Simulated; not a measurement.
# CoCl: one candidate structure, part 2 of 2

Where does CoCl go from the start given, CuAu (L1_0) type (P4/mmm, No. 123)?

DFT r2SCAN, scalar-relativistic, plane waves, PAW. The steps go on from the part before.

### 4 Coarse relaxation

Contents of input.yaml:

```yaml
crystal:
  lattice:
    - [3.0691935883, 0.0, 0.0]
    - [0.0, 3.0691935883, 0.0]
    - [0.0, 0.0, 3.2966329359]
  atoms:
    - { symbol: Co, position: [0.5, 0.5, 0.5], spin: 2.19 }
    - { symbol: Cl, position: [0.0, 0.0, 0.0] }
basis:
  ecutwfc: 500
kpoints:
  mp_grid: { grid: [6, 6, 6] }
hamiltonian:
  xc: r2scan
scf:
  occupations: { method: gaussian, width: 0.1 }
  lower_state_search: "off"
output:
  forces: true
  stress: true
  eigenvalues: true
  populations: true
magnetization:
  spin_polarized: true
relax:
  adjacent_minimum: "off"
  f_tol: 0.04
  max_steps: 70
  cell: { stress_tol: 0.4 }
```

Run with:

```
dft run input.yaml --threads 1 --pin off --max-ram 2560MiB --backend cpu --events-out ev --progress --plain --runs-dir out
```

Output, shortened:

```text
Warning: RAYON_NUM_THREADS=1 ignored (pool sized by the plan → 1); use --threads N
[...]
Pseudopotentials: kind: paw
Pseudopotential: Co, paw, valence charge 17, recommended cutoff 500 eV (meta_gga), Co.paw
Pseudopotential: Cl, paw, valence charge 7, recommended cutoff 500 eV (meta_gga), Cl.paw
Functional definition: r2SCAN
[...]
Crystal: 2 atoms, lattice volume = 31.054 Å³
Basis set: ecut = 500 eV, 781 PW (Γ), exchange–correlation on 96×96×100 points (64 copies of the dense FFT grid, shifted against one another)
Bands: 18, of which v1, the nominal top of the filled ones, is band 12 counted from 1 (11 counted from 0)
Symmetry: 16 space group operations
Space group: P4/mmm (ITA 123), of the structure as read, at distance tolerance 3.1e-5 Å
Magnetic group: BNS 123.339 (UNI 999), of the structure as read, at distance tolerance 3.1e-5 Å
k-points: 40 of 216
[...]
Starting moments: Σ|m| = 2.19 μB on 1 of 2 sites
[...]
--- Band table (eV; the first three rows and the last of 80) ---
  k-point 0 ↑: bands = ["-87.8289", "-50.5859", "-49.2999", "-49.2999", "-7.3084", "6.7889", "7.6691", "7.6691", "8.6025", "8.6389", "8.6389", "8.9186", "10.2626", "11.4150", "18.6450", "19.0413", "24.7811", "26.2777"]
[...]
--- Relaxed structure (2 steps of the walk, 2 accepted, 1 SCFs on fresh bases) ---
  F+E_penalty+E_count = -6214.50159369 eV   max|allowed force component| = 1.257e-29 eV/Å   (the final SCF, on the basis selected at the relaxed cell)
  cell:  # Å, volume = 30.8390 Å³
    - [3.064628129166452, -1.8805795766739848e-34, 8.815216765659304e-36]
    - [-1.8805795766739848e-34, 3.064628129166452, -9.402897883369924e-35]
    - [5.99669075631109e-35, -1.0099689694839732e-34, 3.2835597359536943]
  atoms:
    - { symbol: Co, position: [0.5, 0.5, 0.5] }
    - { symbol: Cl, position: [8.235984402040813e-35, 3.921897334305149e-36, 7.302640231090233e-36] }
--- Löwdin populations: 2 sites ---
  site symbol       q [e]    m [muB]
     0     Co     16.3485     1.9680
     1     Cl      7.4651     0.0963
  spilling = 0.007769 (of n_electrons = 24.000000)
```

Run time: 33 s. Hardware: 1 thread of Arm Neoverse V1, shared host; peak memory 0.39 GiB.

The steps of the relaxation:

| step | energy from step 1 (eV/cell) | largest force component (eV/Å) | pressure (GPa) | volume (Å³) |
| --- | --- | --- | --- | --- |
| 1 | 0.0000 | 0.0000 | -0.61 | 31.05 |
| 2 | -0.0009 | 0.0000 | -0.31 | 30.84 |
| 3 | -0.0006 | 0.0000 | -0.31 | 30.84 |

Step 1 is the start. Step 3 repeats the geometry before it on a plane-wave basis chosen anew for that cell, so its energy need not be comparable with the rows above.

|  | before | after | change |
| --- | --- | --- | --- |
| a (Å) | 3.069 | 3.065 | -0.1 % |
| b (Å) | 3.069 | 3.065 | -0.1 % |
| c (Å) | 3.297 | 3.284 | -0.4 % |
| volume (Å³/atom) | 15.53 | 15.42 | -0.7 % |
| shortest distance (Å) | 2.725 | 2.719 | -0.2 % |
| space group (0.01 Å) | P4/mmm | P4/mmm | same |

Forces and stress were held to the start's 16 operations: a distortion of lower symmetry was not tested.

Per atom:

```csv
atom,moment in the atom's sphere (μB),Löwdin electrons
Co1,1.98,16.35
Cl2,0.07,7.47
```

The Löwdin counts miss 0.19 of the 24 electrons, which the atomic orbitals do not span, so they are no charges.

### 5 Relaxing cell and atoms

Contents of input.yaml:

```yaml
crystal:
  lattice:
    - [3.0646281292, 0.0, 0.0]
    - [0.0, 3.0646281292, 0.0]
    - [0.0, 0.0, 3.283559736]
  atoms:
    - { symbol: Co, position: [0.5, 0.5, 0.5], spin: 2.18 }
    - { symbol: Cl, position: [0.0, 0.0, 0.0] }
basis:
  ecutwfc: 500
kpoints:
  mp_grid: { grid: [18, 18, 16] }
hamiltonian:
  xc: r2scan
scf:
  occupations: { method: gaussian, width: 0.1 }
output:
  forces: true
  stress: true
  eigenvalues: true
  populations: true
magnetization:
  spin_polarized: true
relax:
  adjacent_minimum: "off"
  f_tol: 0.01
  max_steps: 80
  cell: { stress_tol: 0.05 }
```

Run with:

```
dft run input.yaml --threads 1 --pin off --max-ram 2560MiB --backend cpu --events-out ev --progress --plain --runs-dir out
```

Output, shortened:

```text
Warning: RAYON_NUM_THREADS=1 ignored (pool sized by the plan → 1); use --threads N
[...]
[... 4 set-up lines as earlier in the session ...]
[...]
Crystal: 2 atoms, lattice volume = 30.839 Å³
Basis set: ecut = 500 eV, 779 PW (Γ), exchange–correlation on 96×96×96 points (64 copies of the dense FFT grid, shifted against one another)
Bands: 18, of which v1, the nominal top of the filled ones, is band 12 counted from 1 (11 counted from 0)
[... 2 set-up lines as earlier in the session ...]
Magnetic group: BNS 123.339 (UNI 999), of the structure as read, at distance tolerance 3.1e-5 Å
k-points: 495 of 5184
[...]
Starting moments: Σ|m| = 2.18 μB on 1 of 2 sites
[...]
        0.027624       0.000000       0.000000
        0.000000       0.027624       0.000000
        0.000000       0.000000      -0.038090
  P = ⅓ Tr σ = 0.0057 GPa (0.057 kbar)
--- Band table (eV; the first three rows and the last of 990) ---
  k-point 0 ↑: bands = ["-87.8474", "-50.6176", "-49.3104", "-49.3104", "-7.3077", "6.7906", "7.6695", "7.6695", "8.5863", "8.6151", "8.6151", "8.9149", "10.2541", "11.4069", "18.6425", "19.0404", "24.7713", "26.2774"]
[...]
--- Relaxed structure (1 steps of the walk, 1 accepted, 1 SCFs on fresh bases) ---
  F+E_penalty+E_count = -6214.50157874 eV   max|allowed force component| = 8.253e-29 eV/Å   (the final SCF, on the basis selected at the relaxed cell)
  cell:  # Å, volume = 30.8390 Å³
    - [3.0646281292, 0.0, 0.0]
    - [0.0, 3.0646281292, 0.0]
    - [0.0, 0.0, 3.283559736]
  atoms:
    - { symbol: Co, position: [0.5, 0.5, 0.5] }
    - { symbol: Cl, position: [0.0, 0.0, 0.0] }
--- Löwdin populations: 2 sites ---
  site symbol       q [e]    m [muB]
     0     Co     16.3474     1.9771
     1     Cl      7.4664     0.0972
  spilling = 0.007758 (of n_electrons = 24.000000)
```

Wall time 3.8 min (1 thread of Arm Neoverse V1, shared host); peak memory 0.85 GiB.

Relaxation path:

| step | energy from step 1 (eV/cell) | largest force component (eV/Å) | pressure (GPa) | volume (Å³) |
| --- | --- | --- | --- | --- |
| 1 | 0.0000 | 0.0000 | 0.01 | 30.84 |
| 2 | 0.0000 | 0.0000 | 0.01 | 30.84 |

Step 1 is the start. Step 2 repeats the geometry before it on a plane-wave basis chosen anew for that cell, so its energy need not be comparable with the rows above.

|  | before | after | change |
| --- | --- | --- | --- |
| a (Å) | 3.065 | 3.065 | 0.0 % |
| b (Å) | 3.065 | 3.065 | 0.0 % |
| c (Å) | 3.284 | 3.284 | 0.0 % |
| volume (Å³/atom) | 15.42 | 15.42 | 0.0 % |
| shortest distance (Å) | 2.719 | 2.719 | 0.0 % |
| space group (0.01 Å) | P4/mmm | P4/mmm | same |

Forces and stress were held to the start's 16 operations: a distortion of lower symmetry was not tested.

Site by site:

```csv
atom,moment in the atom's sphere (μB),Löwdin electrons
Co1,1.99,16.35
Cl2,0.07,7.47
```

The Löwdin counts miss 0.19 of the 24 electrons, which the atomic orbitals do not span, so they are no charges.

### 6 Results

This closing draws on all 2 parts. Changes of volume or cell count from the first structure of part 1.

Formation energies count from the elements, computed with the same settings in runs not shown here.

| quantity | value |
| --- | --- |
| cell | a = 3.065 Å, b = 3.065 Å, c = 3.284 Å, α = 90.00°, β = 90.00°, γ = 90.00° |
| space group | P4/mmm (No. 123) |
| volume | 15.42 Å³/atom |
| gap on the mesh | none (metal) |
| formation energy from the elements | +0.272 eV/atom |
| largest moment | 1.99 μB |

What this shows: The space group stayed P4/mmm, and from the first guess the volume went from 18.80 to 15.42 Å³/atom. The formation energy of +0.27 eV/atom is positive, so the elements lie lower than this structure; another structure of the compound can lie lower. Other magnetic orders or occupations could lie lower; they were not searched in full. With one magnetic atom in the cell only ferromagnetic order fits, and no U was applied, so an antiferromagnetic state was not tested. Without a U such compounds often come out metallic though many are antiferromagnetic insulators.
